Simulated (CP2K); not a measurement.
# Si3PH9 ((SiH3)3P): a first try and a second

Wanted: energy and forces of Si3PH9 ((SiH3)3P), GFN1-xTB.

The results are computed with CP2K 2026.2.

3 further runs of the same task are left out: 1 that didn't finish, 2 set aside as unsound or not needed.

## (1) Starting point

Si3PH9: 13 atoms, total charge 0, spin state singlet. The shape is that of a GFN2-xTB optimisation.

Bond lengths: P1–Si2 2.223 Å, P1–Si3 2.223 Å, P1–Si4 2.222 Å, Si2–H5 1.461 Å, Si2–H6 1.461 Å, Si2–H7 1.466 Å, Si3–H8 1.461 Å, Si3–H9 1.461 Å, Si3–H10 1.466 Å, Si4–H11 1.461 Å, Si4–H12 1.461 Å, Si4–H13 1.466 Å. Some angles: Si2–P1–Si3 102.0°, Si2–P1–Si4 102.0°, Si3–P1–Si4 101.4°, P1–Si2–H5 106.9°, P1–Si2–H6 106.8°, P1–Si2–H7 112.5°, P1–Si3–H8 106.9°, P1–Si3–H9 106.7°, P1–Si3–H10 112.5°, P1–Si4–H11 106.8°.

## (2) The input as first written

The input, run.inp:

```
&GLOBAL
 PROJECT_NAME run
 RUN_TYPE ENERGY_FORCE
 PRINT_LEVEL MEDIUM
&END GLOBAL

&FORCE_EVAL
 METHOD QS
 &DFT
  &QS
   METHOD XTB
   EPS_DEFAULT 1.0E-10
   &XTB
    GFN_TYPE 1
    CHECK_ATOMIC_CHARGES F
   &END XTB
  &END QS
  &POISSON
   PERIODIC NONE
   POISSON_SOLVER ANALYTIC
  &END POISSON
  &SCF
   SCF_GUESS ATOMIC
   EPS_SCF 1.0E-06
   MAX_SCF 39
   &OT
    MINIMIZER DIIS
    PRECONDITIONER FULL_ALL
   &END OT
   &OUTER_SCF
    EPS_SCF 1.0E-06
    MAX_SCF 2
   &END OUTER_SCF
  &END SCF
  &PRINT
   &MOMENTS
    PERIODIC F
    REFERENCE COM
    MAX_MOMENT 1
   &END MOMENTS
   &MO_CUBES
    NLUMO 5
    NHOMO -1
    WRITE_CUBE F
   &END MO_CUBES
   &HIRSHFELD OFF
   &END HIRSHFELD
  &END PRINT
 &END DFT
 &SUBSYS
  &CELL
   ABC 17.8 17 16.8
   PERIODIC NONE
  &END CELL
  &COORD
   P     -0.913097    -1.132664    -1.330178
   Si     2.849953     0.356780    -2.455019
   Si    -2.921006     2.363103    -0.146907
   Si    -0.076175    -2.905870     2.383134
   H      4.448359    -1.827819    -2.995764
   H      2.457853     1.901745    -4.708687
   H      4.019712     1.895112    -0.469635
   H     -3.335858     3.861070    -2.427845
   H     -5.308619     1.562633     0.984245
   H     -1.473533     3.847652     1.690681
   H     -2.503982    -3.575948     3.512642
   H      1.459927    -5.144023     1.880202
   H      1.296447    -1.201771     4.083112
  &END COORD
  &TOPOLOGY
   &CENTER_COORDINATES
   &END CENTER_COORDINATES
  &END TOPOLOGY
 &END SUBSYS
 &PRINT
  &FORCES ON
  &END FORCES
 &END PRINT
&END FORCE_EVAL
```

The run is started by

```sh
$ OMP_NUM_THREADS=1 cp2k.psmp run.inp > run.out
```

Output:

```text
CP2K| version string:                                       CP2K version 2026.2
[...]
 GLOBAL| Method name                                                        CP2K
[...]
 GLOBAL| Run type                                                   ENERGY_FORCE
[...]
                             - Atoms:                                         13
[...]
                             - Spherical basis functions:                     54
[...]
 Number of electrons:                                                         26
[...]
     1 OT DIIS     0.15E+00    0.0     0.40676880        -7.1498859539 -7.15E+00
[...]
    33 OT DIIS     0.15E+00    0.0     0.00000062       -11.6746437699 -1.19E-09
  *** SCF run converged in    33 steps ***
[...]
 TB_DIPOLE| Moment [Debye]         -1.14076291      -1.41742766      -1.66349984
 TB_DIPOLE| Derivative [a.u.]       0.00000000       0.00000000       0.00000000
[...]
 ENERGY| Total FORCE_EVAL ( QS ) energy [hartree]            -11.674643769961580
 FORCES| Atomic forces [hartree/bohr]
 FORCES|   Atom     x               y               z               |f|
 FORCES|      1  7.63301611E-03  9.39959058E-03  1.11012215E-02   1.64271835E-02
 FORCES|      2  2.23853270E-02  8.28960368E-03 -8.08040353E-03   2.52014546E-02
 FORCES|      3 -1.31656616E-02  2.04480757E-02  6.20663025E-03   2.50994164E-02
 FORCES|      4  4.26808710E-03 -1.16964819E-02  2.18212690E-02   2.51235355E-02
 FORCES|      5 -2.29900457E-02  3.16356140E-02  7.69383429E-03   3.98566100E-02
 FORCES|      6  5.82331374E-03 -2.23483913E-02  3.24868921E-02   3.98592490E-02
 FORCES|      7 -1.67270832E-02 -2.20124603E-02 -2.84184750E-02   3.96478681E-02
 FORCES|      8  5.84456752E-03 -2.15637660E-02  3.30138208E-02   3.98631075E-02
 FORCES|      9  3.43854977E-02  1.17144600E-02 -1.63802153E-02   3.98484941E-02
 FORCES|     10 -2.07251545E-02 -2.12370548E-02 -2.63001835E-02   3.96515343E-02
 FORCES|     11  3.51456084E-02  9.53597586E-03 -1.62282215E-02   3.98685816E-02
 FORCES|     12 -2.22408402E-02  3.22260714E-02  7.39782095E-03   3.98484932E-02
 FORCES|     13 -1.96366323E-02 -2.43912370E-02 -2.43139901E-02   3.96446703E-02
[...]
```

Run time: 1.3 s. Hardware: 1 thread of Arm Neoverse N1, shared host; peak memory 0.15 GiB.

## (3) What went wrong

The program ended normally, but the settings are unsound, so its numbers aren't properties of the molecule.

The cause is that numbers in bohr are read as ångström, which stretches the molecule by 1.89. As the program read them, the closest atoms are 2.76 Å apart, against 1.46 Å in the sound input.

## (4) Second attempt

The input, molecule.xyz:

```xyz
13

P     -0.483190    -0.599380    -0.703900
Si     1.508130     0.188800    -1.299140
Si    -1.545730     1.250500    -0.077740
Si    -0.040310    -1.537720     1.261100
H      2.353970    -0.967240    -1.585290
H      1.300640     1.006360    -2.491730
H      2.127140     1.002850    -0.248520
H     -1.765260     2.043190    -1.284760
H     -2.809200     0.826910     0.520840
H     -0.779760     2.036090     0.894670
H     -1.325050    -1.892310     1.858810
H      0.772560    -2.722100     0.994960
H      0.686050    -0.635950     2.160690
```

The input, calc.inp:

```
&GLOBAL
   PROJECT calc
   RUN_TYPE ENERGY_FORCE
   PRINT_LEVEL MEDIUM
&END GLOBAL
&FORCE_EVAL
   METHOD QS
   &DFT
      &QS
         METHOD XTB
         EPS_DEFAULT 1.0E-10
         &XTB
            GFN_TYPE 1
            CHECK_ATOMIC_CHARGES F
         &END XTB
      &END QS
      &POISSON
         PERIODIC NONE
         POISSON_SOLVER ANALYTIC
      &END POISSON
      &SCF
         SCF_GUESS ATOMIC
         EPS_SCF 1.0E-06
         MAX_SCF 40
         &OT
            MINIMIZER DIIS
            PRECONDITIONER FULL_ALL
         &END OT
         &OUTER_SCF
            EPS_SCF 1.0E-06
            MAX_SCF 5
         &END OUTER_SCF
      &END SCF
      &PRINT
         &MOMENTS
            PERIODIC F
            REFERENCE COM
            MAX_MOMENT 1
         &END MOMENTS
         &MO_CUBES
            NLUMO 5
            NHOMO -1
            WRITE_CUBE F
         &END MO_CUBES
         &HIRSHFELD OFF
         &END HIRSHFELD
      &END PRINT
   &END DFT
   &SUBSYS
      &CELL
         ABC 13.2 12.8 12.7
         PERIODIC NONE
      &END CELL
      &TOPOLOGY
         COORD_FILE_NAME molecule.xyz
         COORD_FILE_FORMAT XYZ
         &CENTER_COORDINATES
         &END CENTER_COORDINATES
      &END TOPOLOGY
   &END SUBSYS
   &PRINT
      &FORCES ON
      &END FORCES
   &END PRINT
&END FORCE_EVAL
```

The run is started by

```sh
$ OMP_NUM_THREADS=1 cp2k.psmp calc.inp > calc.out
```

Output:

```text
CP2K| version string:                                       CP2K version 2026.2
[...]
 GLOBAL| Method name                                                        CP2K
[...]
 GLOBAL| Run type                                                   ENERGY_FORCE
[...]
                             - Atoms:                                         13
[...]
                             - Spherical basis functions:                     54
[...]
 Number of electrons:                                                         26
[...]
     1 OT DIIS     0.15E+00    0.0     0.02735721       -13.0750382526 -1.31E+01
[...]
     9 OT DIIS     0.15E+00    0.0     0.00000056       -13.0957540263 -3.87E-10
  *** SCF run converged in     9 steps ***
[...]
 TB_DIPOLE| Moment [Debye]         -0.06537123      -0.07514322      -0.09262464
 TB_DIPOLE| Derivative [a.u.]       0.00000000       0.00000000       0.00000000
[...]
 ENERGY| Total FORCE_EVAL ( QS ) energy [hartree]            -13.095754026338669
 FORCES| Atomic forces [hartree/bohr]
 FORCES|   Atom     x               y               z               |f|
 FORCES|      1 -1.87865726E-03 -2.20806658E-03 -2.95697570E-03   4.14108879E-03
 FORCES|      2 -7.28467232E-03 -1.56878349E-03  4.82577934E-03   8.87781948E-03
 FORCES|      3  6.36155036E-03 -6.41245629E-03 -5.56643225E-04   9.04979394E-03
 FORCES|      4 -2.02767407E-04  6.05190140E-03 -6.29007410E-03   8.73107424E-03
 FORCES|      5  1.36505455E-03  4.65618490E-03 -1.18089886E-03   4.99379154E-03
 FORCES|      6  4.61069597E-03 -1.33654354E-03  1.49094838E-03   5.02670797E-03
 FORCES|      7  3.69341883E-03 -7.32472193E-04 -5.79950828E-03   6.91463335E-03
 FORCES|      8 -2.22735481E-03  1.14116849E-03  4.35479408E-03   5.02270908E-03
 FORCES|      9  9.00830772E-04  4.90697156E-03 -1.14502407E-03   5.11868597E-03
 FORCES|     10 -6.21961506E-03  2.72392071E-03 -1.79574270E-03   7.02339287E-03
 FORCES|     11  4.36452732E-03 -1.81454786E-03  1.94796277E-03   5.11236165E-03
 FORCES|     12 -2.09001690E-03  9.59156186E-04  4.49157436E-03   5.04602730E-03
 FORCES|     13 -1.39299405E-03 -6.36643331E-03  2.61380799E-03   7.02167343E-03
[...]
```

Run time: 0.62 s. Hardware: 1 thread of Arm Neoverse N1, shared host; peak memory 0.15 GiB.

## (5) Outcome

Level: GFN1-xTB.

```
                                 quantity          value
                             total energy   -13.09575 Eh
dipole moment (from atomic charges alone)         0.14 D
                              HOMO energy      -11.02 eV
                        dispersion energy  -16.46 kJ/mol
                 largest force on an atom     0.465 eV/Å
```

**Reading.** The first attempt's energy was +38.670 eV off this one. The dipole comes from point charges on the atoms alone, without atomic dipoles, so it is partial. The largest force is 0.47 eV/Å: the shape isn't a stationary point for this species at this level.
